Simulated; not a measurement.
**P¹³⁺ in [He]: an all-electron calculation**

What are the levels of the phosphorus ion P13+, how large are its shells, and how does its energy divide?

Program: a radial shooting solver on a logarithmic mesh, Libxc functionals. Level of theory: non-relativistic Kohn-Sham, PBE, spin-polarised, spherical densities, point nucleus. These are calculated values, not measurements, unless marked.

## 1. Starting point

| Quantity | Value |
| --- | --- |
| element | phosphorus (Z = 15) |
| charge | +13 |
| electrons | 2 |
| configuration | [He] |

The outer shells:

P¹³⁺
```
1s [↑↓]
```

In the logs a row gives level, spin channel, occupation and eigenvalue; Etot, Ekin, Encl (electron-nucleus), Eh (Hartree) and Exc are energies, all in hartree; err is the last residual, it the number of iterations.

## 2. The run

Settings of this run:

```text
Z 15
configuration [He]
relativity non-relativistic
functional pbe,pbe
spin polarised
nucleus point
```

The run is started by

```sh
$ python run_ks.py task.json out
```

The same process makes all the runs of this session.

Log:

```text
1s      1   1.0000         -99.90054641
1s      2   1.0000         -99.90054641
Etot -215.60183354755185
Ekin 215.55372947385777
Encl -440.4284416566946
Eh 18.28031246565039
Exc -9.00743383036542
err 8.764916407051956e-10
it 12
```

Residual by iteration: 1.0e+01, 7.2e+00, 3.2e-02, 6.1e-03, 3.5e-05, 7.3e-07, 8.0e-08, 4.0e-08, 2.0e-08, 1.0e-08, 8.8e-10, 8.8e-10.

## 3. Shells

From the orbitals of this run (lengths in bohr):

```tsv
level	occupation	energy (eV)	<r>	outermost maximum (interpolated)	90 % within	nodes
1s	2	-2718.4	0.1028	0.0677	0.183	0
```

The radial density on a logarithmic grid:

```tsv
r (bohr)	4πr²ρ (e/bohr)
0.00388	0.3474
0.00490	0.5359
0.00613	0.8084
0.00773	1.225
0.00967	1.809
0.0122	2.668
0.0153	3.810
0.0192	5.378
0.0243	7.360
0.0303	9.604
0.0383	12.06
0.0479	14.19
0.0604	15.58
0.0755	15.59
0.0953	13.88
0.120	10.66
0.150	6.929
0.190	3.532
0.237	1.400
0.299	0.3751
0.374	0.06810
```

Electron localisation function: r (bohr), ELF and a bar.

```
  0.00334  1.00 ##############################
  0.00421  1.00 ##############################
  0.00526  1.00 ##############################
  0.00664  1.00 ##############################
  0.00830  1.00 ##############################
   0.0105  1.00 ##############################
   0.0131  1.00 ##############################
   0.0165  1.00 ##############################
   0.0208  1.00 ##############################
   0.0261  1.00 ##############################
   0.0329  1.00 ##############################
   0.0411  1.00 ##############################
   0.0519  1.00 ##############################
   0.0649  1.00 ##############################
   0.0818  1.00 ##############################
    0.103  1.00 ##############################
    0.129  1.00 ##############################
    0.163  1.00 ##############################
    0.204  1.00 ##############################
    0.257  1.00 ##############################
    0.321  1.00 ##############################
    0.405  1.00 ##############################
```

Slater integrals of the outer shells (eV):

```tsv
integral	shells	value
F0	1s, 1s	248.72
```

X-ray form factor f at sin θ/λ (1/Å): 0.05: 2.00, 0.15: 2.00, 0.25: 1.99, 0.4: 1.97, 0.6: 1.93, 1: 1.81, 1.5: 1.60.

## 4. Results

```
                        quantity                    value
                    total energy       -215.60183 hartree
exchange-correlation share of it                   4.18 %
                            −T/E                   0.9998
          highest occupied level           1s, -2718.4 eV
    most extended occupied level  1s up, <r> = 0.103 bohr
 radius at density 0.001 e/bohr³               0.502 bohr
    maxima of the radial density                        1
         ionisation energy, NIST       2816.9 (theory) eV
```

**Reading.** The radial density shows 1 maxima for 1 occupied principal shells. −T/E = 0.9998, near the virial value of 1. The top level binds by 2718.4 eV, 97 % of the NIST ionisation energy of 2816.9 eV. 

Time and hardware: the run behind this needed 0.05 s (wall time) on one thread (processor not recorded).
